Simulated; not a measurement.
# KRe: what a guessed cell relaxes into

Aim: relax a trial structure of KRe and see where it ends.

Method: DFT PBE, scalar-relativistic, plane waves, PAW.

### Step 1. The starting structure

Symmetry: P6_3/mmc, No. 194, hexagonal system. Conventional cell: a = 4.048 Å, b = 4.048 Å, c = 11.719 Å, α = 90.00°, β = 90.00°, γ = 120.00°. Around K (site symmetry -3m) lie 6 Re at 3.75 Å and 6 K at 4.05 Å. Around Re (site symmetry -6m2) lie 6 K at 3.75 Å and 6 Re at 4.05 Å.

Structure file:

```
CELL_PARAMETERS angstrom
4.04769 0.00000 0.00000
-2.02384 3.50540 0.00000
0.00000 0.00000 11.71871
ATOMIC_POSITIONS crystal
K 0.00000 0.00000 0.00000
K 0.00000 0.00000 0.50000
Re 0.66667 0.33333 0.75000
Re 0.33333 0.66667 0.25000
```

A structure generator made this guess: close-packed layers stacked ABCB|A (P6_3/mmc, No. 194). Its size is a rough estimate.

### Step 2. Probe: one point on a coarse mesh

The input, input.yaml:

```yaml
crystal:
  lattice:
    - [4.04768766, 0.0, 0.0]
    - [-2.02384383, 3.50540034, 0.0]
    - [0.0, 0.0, 11.71871337]
  atoms:
    - { symbol: K, position: [0.0, 0.0, 0.0] }
    - { symbol: K, position: [0.0, 0.0, 0.5] }
    - { symbol: Re, position: [0.66666667, 0.33333333, 0.75] }
    - { symbol: Re, position: [0.33333333, 0.66666667, 0.25] }
basis:
  ecutwfc: 420
kpoints:
  mp_grid: { grid: [6, 6, 2] }
hamiltonian:
  xc: pbe
scf:
  occupations: { method: gaussian, width: 0.1 }
  lower_state_search: "off"
output:
  forces: true
  stress: true
  eigenvalues: true
```

Command:

```bash
dft run input.yaml --threads 1 --pin off --max-ram 2048MiB --backend cpu --events-out ev --progress --plain --runs-dir out
```

The log of the run, shortened:

```text
Warning: RAYON_NUM_THREADS=1 ignored (pool sized by the plan → 1); use --threads N
[...]
Pseudopotentials: kind: paw
Pseudopotential: K, paw, valence charge 9, recommended cutoff 420 eV (normal), K.paw
Pseudopotential: Re, paw, valence charge 15, recommended cutoff 420 eV (normal), Re.paw
Functional definition: PBE
[...]
Crystal: 4 atoms, lattice volume = 166.274 Å³
Basis set: ecut = 420 eV, 3291 PW (Γ), exchange–correlation on 60×60×160 points (8 copies of the dense FFT grid, shifted against one another)
Bands: 29, of which v1, the nominal top of the filled ones, is band 24 counted from 1 (23 counted from 0)
Symmetry: 24 space group operations
Space group: P63/mmc (ITA 194), of the structure as read, at distance tolerance 5.5e-5 Å
[...]
SCF converged after 8 iterations
Free energy (F): -24797.546983 eV
[...]
E sigma→0 (E₀):  -24797.484850 eV
Entropy (-TS):   -0.124266 eV (-31.067 meV/atom)
Fermi energy:    4.555257 eV
[...]
--- Forces (eV/Å), atoms counted from 1 ---
  atom   1  K      0.00000000     0.00000000    -0.00000000
  atom   2  K      0.00000000     0.00000000     0.00000000
  atom   3  Re     0.00000000    -0.00000000     0.00000000
  atom   4  Re     0.00000000     0.00000000     0.00000000
[...]
--- Stress (GPa, compression-positive) ---
      -10.325557      -0.000000       0.000000
        0.000000     -10.325557       0.000000
        0.000000       0.000000      -2.676934
  P = ⅓ Tr σ = -7.7760 GPa (-77.760 kbar)
--- Band table (eV; the first three rows and the last of 14) ---
[...]
```

Run time: 4 s. Hardware: 1 thread of Arm Neoverse V1, shared host; peak memory 0.39 GiB.

The probe gives pressure -7.8 GPa, largest force 0.00 eV/Å, gap on this mesh none (metal). A cheap, loose relaxation comes first.

### Step 3. A loose first relaxation

input.yaml, as its differences from that of step 2:

```diff
@@ -23 +23,6 @@
   eigenvalues: true
+relax:
+  adjacent_minimum: "off"
+  f_tol: 0.04
+  max_steps: 70
+  cell: { stress_tol: 0.4 }
```

Command:

```bash
dft run input.yaml --threads 1 --pin off --max-ram 2048MiB --backend cpu --events-out ev --progress --plain --runs-dir out
```

The log of the run:

```text
Warning: RAYON_NUM_THREADS=1 ignored (pool sized by the plan → 1); use --threads N
Engine: dft, aarch64-unknown-linux-gnu
[... 4 set-up lines as earlier in the session ...]
  parameter kappa = 0.804
  parameter beta = 0.06672455060314922
  exchange = pbe_x(kappa = kappa, mu = beta*pi^2/3)
  correlation = pbe_c(beta = beta)
Crystal: 4 atoms, lattice volume = 166.274 Å³
Basis set: ecut = 420 eV, 3291 PW (Γ), exchange–correlation on 60×60×160 points (8 copies of the dense FFT grid, shifted against one another)
Bands: 29, of which v1, the nominal top of the filled ones, is band 24 counted from 1 (23 counted from 0)
[... 2 set-up lines as earlier in the session ...]
k-points: 14 of 72
Non-local potential: K, projectors of the file, l = 0: 3, l = 1: 2, l = 2: 2
Non-local potential: Re, projectors of the file, l = 0: 3, l = 1: 2, l = 2: 2, l = 3: 1
PAW form: soft (Blöchl's): semilocal exchange-correlation on the pseudo side does not see the compensation charge
PAW one-centre angular grid: K, 110 points (default); XC on 64 Gauss nodes
PAW one-centre angular grid: Re, 590 points (default); XC on 64 Gauss nodes
Initial density: superposition of atomic densities (neutral atoms: chi_scale 0, normalization atom), corrected by the library's trained network
Initial wavefunctions: pseudopotential atomic-orbital guess
Functional: x = pbe(κ = 0.804, μ = 0.2195149727645171), c = pbe(β = 0.06672455060314922)
SCF iter   1: F=—  HF=-24797.569155 eV  |F-HF|=—  |Δ(HF+E_count)|=         —  Δρ=1.26e-2  dr2=1.56e-1  ethr=1.77e-3  ⟨swp⟩=5.7  Hψ=1553  notcnv=0
preconditioner: auto → Kerker (q_TF=auto, 2.218 Å⁻¹)  [metal: Δε(μ)=0.022 eV  Ē_g=6.990 eV  σ=0.100 eV  W_gap=0.12  n_scr=38 (ndim 8)  ℏωp=15.2 eV  f_vac=0.007  D(μ)=22.78/eV (n_scr^D=348)]
SCF iter   2: F=—  HF=-24797.546507 eV  |F-HF|=—  |Δ(HF+E_count)|=   2.26e-2  Δρ=3.71e-3  dr2=1.33e-2  ethr=3.24e-4  ⟨swp⟩=1.0  Hψ=518  notcnv=0
SCF iter   3: F=—  HF=-24797.546790 eV  |F-HF|=—  |Δ(HF+E_count)|=   2.82e-4  Δρ=1.74e-3  dr2=4.72e-3  ethr=2.78e-5  ⟨swp⟩=1.4  Hψ=410  notcnv=0
SCF iter   4: F=—  HF=-24797.546962 eV  |F-HF|=—  |Δ(HF+E_count)|=   1.72e-4  Δρ=3.52e-4  dr2=4.78e-4  ethr=9.83e-6  ⟨swp⟩=2.0  Hψ=463  notcnv=0
SCF iter   5: F=—  HF=-24797.546964 eV  |F-HF|=—  |Δ(HF+E_count)|=   2.32e-6  Δρ=1.01e-4  dr2=3.39e-5  ethr=9.97e-7  ⟨swp⟩=2.0  Hψ=499  notcnv=0
SCF iter   6: F=—  HF=-24797.546983 eV  |F-HF|=—  |Δ(HF+E_count)|=   1.89e-5  Δρ=4.05e-5  dr2=5.48e-6  ethr=7.06e-8  ⟨swp⟩=2.0  Hψ=506  notcnv=0
SCF iter   7: F=—  HF=-24797.546983 eV  |F-HF|=—  |Δ(HF+E_count)|=   5.85e-9  Δρ=1.29e-5  dr2=4.82e-7  ethr=1.14e-8  ⟨swp⟩=2.0  Hψ=520  notcnv=0
SCF iter   8: F=-24797.546983 eV  HF=-24797.546983 eV  |F-HF|=2.47e-8  |Δ(HF+E_count)|=   1.85e-7  Δρ=3.85e-6  dr2=3.96e-8  ethr=2.08e-10  ⟨swp⟩=5.5  Hψ=1557  notcnv=0
SCF 1 converged in 8 iterations: F = -24797.546983 eV  dr2 = 3.96e-8
relax step   1: F+E_penalty+E_count = -24797.54698306 eV  Δ(F+E_penalty+E_count) = +0.000e0 eV  max|allowed force component| = 1.619e-17 eV/Å  Δτ_max = 0.0000 Å  P = -7.776 GPa  Ω = 166.274 Å³  (8 SCF iters, dr2 threshold 1.00e-7 eV, accepted)
Crystal: 4 atoms, lattice volume = 149.006 Å³
Basis set: ecut = 420 eV, 2943 PW (Γ), exchange–correlation on 60×60×160 points (8 copies of the dense FFT grid, shifted against one another)
Initial density: handed on by an earlier stage of this run
Initial wavefunctions: those handed on with the density
iter 1 solved again at ethr=6.38e-4 eV; its pass at ethr=3.10e-3 eV (dr2=3.06e-1 eV) is discarded
SCF iter   1: F=—  HF=-24798.791454 eV  |F-HF|=—  |Δ(HF+E_count)|=         —  Δρ=1.03e-2  dr2=3.05e-1  ethr=6.38e-4  ⟨swp⟩=1.0  Hψ=2269  notcnv=0
preconditioner: auto → Kerker (q_TF=auto, 2.259 Å⁻¹)  [metal: Δε(μ)=0.026 eV  Ē_g=7.406 eV  σ=0.100 eV  W_gap=0.15  n_scr=38 (ndim 8)  ℏωp=16.1 eV  f_vac=0.001  D(μ)=18.37/eV (n_scr^D=262)]
SCF iter   2: F=—  HF=-24798.747877 eV  |F-HF|=—  |Δ(HF+E_count)|=   4.36e-2  Δρ=4.31e-3  dr2=6.07e-2  ethr=6.36e-4  ⟨swp⟩=2.0  Hψ=532  notcnv=0
SCF iter   3: F=—  HF=-24798.738750 eV  |F-HF|=—  |Δ(HF+E_count)|=   9.13e-3  Δρ=9.68e-4  dr2=4.39e-3  ethr=1.26e-4  ⟨swp⟩=2.0  Hψ=493  notcnv=0
SCF iter   4: F=—  HF=-24798.737932 eV  |F-HF|=—  |Δ(HF+E_count)|=   8.18e-4  Δρ=4.60e-4  dr2=6.34e-4  ethr=9.15e-6  ⟨swp⟩=2.0  Hψ=501  notcnv=0
SCF iter   5: F=—  HF=-24798.737754 eV  |F-HF|=—  |Δ(HF+E_count)|=   1.78e-4  Δρ=2.11e-4  dr2=1.15e-4  ethr=1.32e-6  ⟨swp⟩=2.0  Hψ=502  notcnv=0
SCF iter   6: F=—  HF=-24798.737752 eV  |F-HF|=—  |Δ(HF+E_count)|=   1.79e-6  Δρ=8.31e-5  dr2=1.03e-5  ethr=2.39e-7  ⟨swp⟩=2.1  Hψ=537  notcnv=0
SCF iter   7: F=—  HF=-24798.737755 eV  |F-HF|=—  |Δ(HF+E_count)|=   2.61e-6  Δρ=2.26e-5  dr2=8.52e-7  ethr=2.14e-8  ⟨swp⟩=2.5  Hψ=652  notcnv=0
SCF iter   8: F=-24798.737755 eV  HF=-24798.737755 eV  |F-HF|=1.43e-8  |Δ(HF+E_count)|=   3.68e-7  Δρ=5.08e-6  dr2=7.31e-8  ethr=8.33e-10  ⟨swp⟩=5.8  Hψ=1503  notcnv=0
SCF 2 converged in 8 iterations: F = -24798.737755 eV  dr2 = 7.31e-8
relax step   2: F+E_penalty+E_count = -24798.73775547 eV  Δ(F+E_penalty+E_count) = -1.191e0 eV  max|allowed force component| = 3.874e-17 eV/Å  Δτ_max = 0.0000 Å  P = -9.377 GPa  Ω = 149.006 Å³  energy of the carried Pulay correction = +2.411e-3 eV  (8 SCF iters, dr2 threshold 4.00e-7 eV, accepted)
Crystal: 4 atoms, lattice volume = 133.170 Å³
Basis set: ecut = 420 eV, 2547 PW (Γ), exchange–correlation on 60×60×160 points (8 copies of the dense FFT grid, shifted against one another)
iter 1 solved again at ethr=6.65e-4 eV; its pass at ethr=3.10e-3 eV (dr2=3.19e-1 eV) is discarded
SCF iter   1: F=—  HF=-24800.156476 eV  |F-HF|=—  |Δ(HF+E_count)|=         —  Δρ=1.12e-2  dr2=3.19e-1  ethr=6.65e-4  ⟨swp⟩=1.0  Hψ=2262  notcnv=0
preconditioner: auto → Kerker (q_TF=auto, 2.302 Å⁻¹)  [metal: Δε(μ)=0.073 eV  Ē_g=7.649 eV  σ=0.100 eV  W_gap=0.38  n_scr=38 (ndim 8)  ℏωp=17.0 eV  f_vac=0.000  D(μ)=12.85/eV (n_scr^D=176)]
SCF iter   2: F=—  HF=-24800.108673 eV  |F-HF|=—  |Δ(HF+E_count)|=   4.78e-2  Δρ=4.76e-3  dr2=6.39e-2  ethr=6.65e-4  ⟨swp⟩=2.0  Hψ=536  notcnv=0
SCF iter   3: F=—  HF=-24800.098702 eV  |F-HF|=—  |Δ(HF+E_count)|=   9.97e-3  Δρ=1.11e-3  dr2=3.47e-3  ethr=1.33e-4  ⟨swp⟩=2.0  Hψ=497  notcnv=0
SCF iter   4: F=—  HF=-24800.098057 eV  |F-HF|=—  |Δ(HF+E_count)|=   6.45e-4  Δρ=4.97e-4  dr2=5.22e-4  ethr=7.22e-6  ⟨swp⟩=2.0  Hψ=501  notcnv=0
SCF iter   5: F=—  HF=-24800.097938 eV  |F-HF|=—  |Δ(HF+E_count)|=   1.18e-4  Δρ=1.83e-4  dr2=1.06e-4  ethr=1.09e-6  ⟨swp⟩=1.7  Hψ=491  notcnv=0
SCF iter   6: F=—  HF=-24800.097932 eV  |F-HF|=—  |Δ(HF+E_count)|=   6.33e-6  Δρ=6.88e-5  dr2=8.18e-6  ethr=2.21e-7  ⟨swp⟩=2.0  Hψ=508  notcnv=0
SCF iter   7: F=—  HF=-24800.097934 eV  |F-HF|=—  |Δ(HF+E_count)|=   2.41e-6  Δρ=1.87e-5  dr2=4.72e-7  ethr=1.70e-8  ⟨swp⟩=2.0  Hψ=524  notcnv=0
SCF iter   8: F=-24800.097935 eV  HF=-24800.097935 eV  |F-HF|=1.82e-8  |Δ(HF+E_count)|=   3.20e-7  Δρ=5.64e-6  dr2=6.47e-8  ethr=8.33e-10  ⟨swp⟩=5.4  Hψ=1589  notcnv=0
SCF 3 converged in 8 iterations: F = -24800.097935 eV  dr2 = 6.47e-8
relax step   3: F+E_penalty+E_count = -24800.09793469 eV  Δ(F+E_penalty+E_count) = -1.360e0 eV  max|allowed force component| = 3.469e-17 eV/Å  Δτ_max = 0.0000 Å  P = -10.954 GPa  Ω = 133.170 Å³  energy of the carried Pulay correction = +4.868e-3 eV  (8 SCF iters, dr2 threshold 4.00e-7 eV, accepted)
[... from here on, the SCF cycles and remarks between the steps are left out ...]
relax step   4: F+E_penalty+E_count = -24801.62722702 eV  Δ(F+E_penalty+E_count) = -1.529e0 eV  max|allowed force component| = 4.395e-17 eV/Å  Δτ_max = 0.0000 Å  P = -12.243 GPa  Ω = 118.854 Å³  energy of the carried Pulay correction = +7.324e-3 eV  (7 SCF iters, dr2 threshold 4.00e-7 eV, accepted)
relax step   5: F+E_penalty+E_count = -24803.24890488 eV  Δ(F+E_penalty+E_count) = -1.622e0 eV  max|allowed force component| = 3.180e-17 eV/Å  Δτ_max = 0.0000 Å  P = -12.468 GPa  Ω = 105.807 Å³  energy of the carried Pulay correction = +9.788e-3 eV  (6 SCF iters, dr2 threshold 4.00e-7 eV, accepted)
relax step   6: F+E_penalty+E_count = -24804.76872275 eV  Δ(F+E_penalty+E_count) = -1.520e0 eV  max|allowed force component| = 2.313e-17 eV/Å  Δτ_max = 0.0000 Å  P = -10.269 GPa  Ω = 94.174 Å³  energy of the carried Pulay correction = +1.219e-2 eV  (6 SCF iters, dr2 threshold 4.00e-7 eV, accepted)
relax step   7: F+E_penalty+E_count = -24805.71806681 eV  Δ(F+E_penalty+E_count) = -9.493e-1 eV  max|allowed force component| = 1.099e-17 eV/Å  Δτ_max = 0.0000 Å  P = -2.102 GPa  Ω = 83.316 Å³  energy of the carried Pulay correction = +1.462e-2 eV  (6 SCF iters, dr2 threshold 4.00e-7 eV, accepted)
relax step   8: F+E_penalty+E_count = -24805.74032000 eV  Δ(F+E_penalty+E_count) = -2.225e-2 eV  max|allowed force component| = 2.342e-17 eV/Å  Δτ_max = 0.0000 Å  P = +0.939 GPa  Ω = 82.540 Å³  energy of the carried Pulay correction = +1.479e-2 eV  (6 SCF iters, dr2 threshold 4.00e-7 eV, accepted)
relax step   9: F+E_penalty+E_count = -24805.79447754 eV  Δ(F+E_penalty+E_count) = -5.416e-2 eV  max|allowed force component| = 1.590e-17 eV/Å  Δτ_max = 0.0000 Å  P = +0.281 GPa  Ω = 82.010 Å³  energy of the carried Pulay correction = +1.492e-2 eV  (6 SCF iters, dr2 threshold 4.00e-7 eV, accepted)
relax step  10: F+E_penalty+E_count = -24805.79482589 eV  Δ(F+E_penalty+E_count) = -3.484e-4 eV  max|allowed force component| = 1.793e-17 eV/Å  Δτ_max = 0.0000 Å  P = +0.015 GPa  Ω = 82.275 Å³  energy of the carried Pulay correction = +1.486e-2 eV  (6 SCF iters, dr2 threshold 4.00e-7 eV, accepted)
Basis set: ecut = 420 eV, 1637 PW (Γ), exchange–correlation on 40×40×162 points (8 copies of the dense FFT grid, shifted against one another)
Initial wavefunctions: pseudopotential atomic-orbital guess (no wavefunctions were taken with the density)
iter 1 solved again at ethr=1.20e-6 eV; its pass at ethr=3.10e-3 eV (dr2=5.76e-4 eV) is discarded
SCF iter   1: F=—  HF=-24805.788606 eV  |F-HF|=—  |Δ(HF+E_count)|=         —  Δρ=6.02e-4  dr2=3.50e-5  ethr=1.20e-6  ⟨swp⟩=2.9  Hψ=2484  notcnv=0
preconditioner: auto → none  [insulator: Δε(μ)=0.125 eV  Ē_g=9.658 eV  σ=0.100 eV  W_gap=0.61  n_scr=8 (ndim 8)  ℏωp=21.7 eV  f_vac=0.000  D(μ)=3.31/eV (n_scr^D=28)  ε∞_Penn≈6.0]
SCF iter   2: F=—  HF=-24805.788627 eV  |F-HF|=—  |Δ(HF+E_count)|=   2.03e-5  Δρ=2.87e-4  dr2=7.15e-6  ethr=7.29e-8  ⟨swp⟩=2.5  Hψ=699  notcnv=0
SCF iter   3: F=—  HF=-24805.788640 eV  |F-HF|=—  |Δ(HF+E_count)|=   1.35e-5  Δρ=2.48e-5  dr2=3.19e-7  ethr=1.49e-8  ⟨swp⟩=2.0  Hψ=739  notcnv=0
SCF iter   4: F=—  HF=-24805.788639 eV  |F-HF|=—  |Δ(HF+E_count)|=   1.18e-6  Δρ=9.89e-6  dr2=1.09e-7  ethr=6.65e-10  ⟨swp⟩=2.0  Hψ=522  notcnv=0
SCF iter   5: F=—  HF=-24805.788639 eV  |F-HF|=—  |Δ(HF+E_count)|=   9.91e-9  Δρ=3.62e-6  dr2=6.44e-9  ethr=2.28e-10  ⟨swp⟩=2.0  Hψ=491  notcnv=0
SCF iter   6: F=-24805.788639 eV  HF=-24805.788639 eV  |F-HF|=2.33e-10  |Δ(HF+E_count)|=  4.87e-10  Δρ=8.17e-7  dr2=3.98e-10  ethr=5.33e-12  ⟨swp⟩=4.4  Hψ=1286  notcnv=0
SCF 11 converged in 6 iterations: F = -24805.788639 eV  dr2 = 3.98e-10
relax step  11: F+E_penalty+E_count = -24805.78863893 eV  Δ(F+E_penalty+E_count) = +6.187e-3 eV  max|allowed force component| = 1.879e-17 eV/Å  Δτ_max = 0.0000 Å  P = -0.005 GPa  Ω = 82.275 Å³  stress off target by 2.45e-2 GPa  SCF on the basis re-selected at this cell (its energy is not comparable with the rows above)  (6 SCF iters)
basis re-selected at this cell: Δ(F+E_penalty+E_count) = +6.187e-3 eV, ΔP = -0.020 GPa vs the last step (what re-selecting the basis moved, of the pressure what is left beyond the Pulay correction that the steps carried, after the strain that the cell walked since its last selection, with what the two solves' SCF thresholds leave and, on support functions, any second-order correction that the steps lacked; it is no measure of the basis error at this ecutwfc). The dense FFT grid was sized anew with the basis: this SCF ran on 20×20×81 points, the steps before it on 30×30×80, so part of this shift can come from that change (see relax.cell in the input reference). This SCF's stress stands 2.45e-2 GPa from its target on what of the cell is left free (relax.cell.stress_tol is 4.00e-1 GPa) and its largest allowed force component is 1.88e-17 eV/Å (relax.f_tol is 4.00e-2 eV/Å): within both
SCF converged after 6 iterations
Free energy (F): -24805.788639 eV
Harris-Foulkes:  -24805.788639 eV  (|F-HF|=2.33e-10)
Internal energy: -24805.772046 eV  (E = F + TS)
E sigma→0 (E₀):  -24805.780343 eV
Entropy (-TS):   -0.016592 eV (-4.148 meV/atom)
Fermi energy:    13.408481 eV
--- Per-component energies (eV) ---
  E_band       = -523.400067
  E_kinetic    = 1581.571431
  E_local      = -3480.401696  (includes V_loc(G=0)·N_el)
  E_nonlocal   = 127.463655
  E_hartree    = 1263.274250
  E_xc         = -1074.068074
  E_vxc        = -932.600635  (∫ρ·V_xc dr)
  E_paw        = -18882.584089  (= ΣΔE_a)
  E_vpaw       = -345.982207  (= ΣTr[D̂ρ^β])
  E_aug_tail   = -0.000148  (compensation charges beyond the density's cutoff)
  E_ewald      = -4341.027375
  E_smearing   = -0.016592  (= −TS)
  E_closure    = 0.000000  (closes the sum)
  Σ components = -24805.788639   (vs F -24805.788639, Δ=0.00e0)
--- Forces (eV/Å), atoms counted from 1 ---
  atom   1  K     -0.00000000    -0.00000000     0.00000000
  atom   2  K      0.00000000    -0.00000000     0.00000000
  atom   3  Re    -0.00000000    -0.00000000    -0.00000000
  atom   4  Re     0.00000000     0.00000000     0.00000000
  max |Σ_I F_I| component: 3.47e-18 eV/Å
--- Stress (GPa, compression-positive) ---
       -0.019861       0.000000      -0.000000
        0.000000      -0.019861       0.000000
       -0.000000       0.000000       0.024489
  P = ⅓ Tr σ = -0.0051 GPa (-0.051 kbar)
--- Band table (eV; the first three rows and the last of 14) ---
  k-point 0: bands = ["-66.3167", "-66.3167", "-28.1296", "-28.1295", "-27.7629", "-27.7629", "-27.7628", "-27.7628", "-19.3994", "-19.3977", "-2.5364", "-2.4893", "-1.0096", "-1.0096", "-1.0095", "-1.0095", "6.6029", "6.9271", "10.7592", "11.6555", "11.8389", "12.7389", "12.7389", "12.7437", "12.7437", "13.9429", "15.4466", "15.5195", "15.5195"]
  k-point 1: bands = ["-66.3167", "-66.3167", "-28.1295", "-28.1295", "-27.7629", "-27.7629", "-27.7629", "-27.7629", "-19.3986", "-19.3986", "-2.5130", "-2.5130", "-1.0095", "-1.0095", "-1.0095", "-1.0095", "6.7611", "6.7611", "10.9749", "10.9749", "12.7413", "12.7413", "12.7413", "12.7413", "13.0502", "13.0502", "15.5339", "15.5339", "15.5339"]
  k-point 2: bands = ["-66.3024", "-66.3024", "-28.1041", "-28.1040", "-27.9508", "-27.9508", "-27.8073", "-27.8073", "-19.2048", "-19.2035", "-2.3419", "-2.3085", "-1.9297", "-1.9273", "-1.2005", "-1.2003", "7.6678", "7.9722", "11.3027", "11.7194", "11.8189", "12.1296", "12.1810", "12.6462", "13.6416", "13.6473", "15.2558", "15.2663", "15.2794"]
  k-point 13: bands = ["-66.2522", "-66.2522", "-28.2758", "-28.2758", "-28.2752", "-28.2752", "-28.0141", "-28.0141", "-18.4404", "-18.4404", "-3.3883", "-3.3883", "-3.3849", "-3.3849", "-1.6080", "-1.6080", "11.7959", "11.7959", "11.8588", "11.8588", "11.9000", "11.9000", "12.0500", "12.0500", "13.1671", "13.1671", "16.6372", "16.6372", "18.0791"]
--- Relaxed structure (10 steps of the walk, 10 accepted, 1 SCFs on fresh bases) ---
  F+E_penalty+E_count = -24805.78863893 eV   max|allowed force component| = 1.879e-17 eV/Å   (the final SCF, on the basis selected at the relaxed cell)
  cell:  # Å, volume = 82.2752 Å³
    - [2.808905886281836, -4.522499051035594e-36, 0.0]
    - [-1.404452943140918, 2.432583854359714, 0.0]
    - [0.0, 0.0, 12.04104046889882]
  atoms:
    - { symbol: K, position: [-2.5708530380260453e-34, 4.1219761392529444e-35, 7.01896662581638e-36] }
    - { symbol: K, position: [-2.7054317148166204e-34, 2.8181815387472946e-35, 0.5] }
    - { symbol: Re, position: [0.6666666666666666, 0.33333333333333326, 0.7499999999999998] }
    - { symbol: Re, position: [0.33333333333333326, 0.6666666666666665, 0.25] }
```

Wall time 39 s (1 thread of Arm Neoverse V1, shared host); peak memory 0.41 GiB.

The steps of the relaxation:

| step | E - E(step 1) (eV/cell) | largest force component (eV/Å) | pressure (GPa) | volume (Å³) |
| --- | --- | --- | --- | --- |
| 1 | 0.0000 | 0.0000 | -7.78 | 166.27 |
| 2 | -1.1908 | 0.0000 | -9.38 | 149.01 |
| 3 | -2.5510 | 0.0000 | -10.95 | 133.17 |
| 4 | -4.0802 | 0.0000 | -12.24 | 118.85 |
| 5 | -5.7019 | 0.0000 | -12.47 | 105.81 |
| 6 | -7.2217 | 0.0000 | -10.27 | 94.17 |
| 7 | -8.1711 | 0.0000 | -2.10 | 83.32 |
| 8 | -8.1933 | 0.0000 | 0.94 | 82.54 |
| 9 | -8.2475 | 0.0000 | 0.28 | 82.01 |
| 10 | -8.2478 | 0.0000 | 0.01 | 82.28 |
| 11 | -8.2417 | 0.0000 | -0.01 | 82.28 |

Step 1 is the start. Step 11 repeats the geometry before it on a plane-wave basis chosen anew for that cell, so its energy need not be comparable with the rows above.

|  | before | after | change |
| --- | --- | --- | --- |
| a (Å) | 4.048 | 2.809 | -30.6 % |
| b (Å) | 4.048 | 2.809 | -30.6 % |
| c (Å) | 11.719 | 12.041 | +2.8 % |
| volume (Å³/atom) | 41.57 | 20.57 | -50.5 % |
| shortest distance (Å) | 3.748 | 2.809 | -25.0 % |
| space group (0.01 Å) | P6_3/mmc | P6_3/mmc | same |

The run keeps the 24 symmetry operations of the start, so it could not have lowered the symmetry.

### Step 4. Spin check on a coarse mesh

The input, input.yaml:

```yaml
crystal:
  lattice:
    - [2.8089058863, 0.0, 0.0]
    - [-1.4044529431, 2.4325838544, 0.0]
    - [0.0, 0.0, 12.0410404689]
  atoms:
    - { symbol: K, position: [0.0, 0.0, 0.0] }
    - { symbol: K, position: [0.0, 0.0, 0.5] }
    - { symbol: Re, position: [0.6666666667, 0.3333333333, 0.75], spin: 1.0 }
    - { symbol: Re, position: [0.3333333333, 0.6666666667, 0.25], spin: 1.0 }
basis:
  ecutwfc: 420
kpoints:
  mp_grid: { grid: [6, 6, 2] }
hamiltonian:
  xc: pbe
scf:
  occupations: { method: gaussian, width: 0.1 }
  lower_state_search: "off"
output:
  forces: true
  stress: true
  eigenvalues: true
  populations: true
magnetization:
  spin_polarized: true
```

Command:

```bash
dft run input.yaml --threads 1 --pin off --max-ram 2048MiB --backend cpu --events-out ev --progress --plain --runs-dir out
```

The log of the run, shortened:

```text
[...]
SCF converged after 19 iterations
Magnetization: -0.0000 μB (24.0000 up, 24.0000 down)
Absolute magnetization: 0.0000 μB (∫|ρ↑−ρ↓|, with the PAW one-centre terms)
Spin contamination: 0.0000 ħ² per cell (⟨S²⟩ above its minimum at these occupations)
[...]
       -0.019875       0.000000       0.000000
        0.000000      -0.019875       0.000000
        0.000000       0.000000       0.024447
  P = ⅓ Tr σ = -0.0051 GPa (-0.051 kbar)
--- Band table (eV; the first three rows and the last of 28) ---
[...]
--- Löwdin populations: 4 sites ---
  site symbol       q [e]    m [muB]
     0      K      8.3531     0.0000
     1      K      8.3531     0.0000
     2     Re     15.2449    -0.0000
     3     Re     15.2449    -0.0000
  spilling = 0.016749 (of n_electrons = 48.000000)
```

It took 9.2 s on 1 thread of Arm Neoverse V1, shared host; peak memory 0.35 GiB.

Site by site:

| atom | Löwdin electrons |
| --- | --- |
| K1 | 8.35 |
| K2 | 8.35 |
| Re3 | 15.25 |
| Re4 | 15.25 |

The Löwdin counts miss 0.80 of the 48 electrons, which the atomic orbitals do not span, so they are no charges.

The same cell is solved with trial moments on Re. The largest site moment that stays is 0.00 μB and the cell's total 0.00 μB. The workflow keeps spin only above 0.25 μB on a site, so the next run goes without spin.

(Part 1 of 2 ends here.)
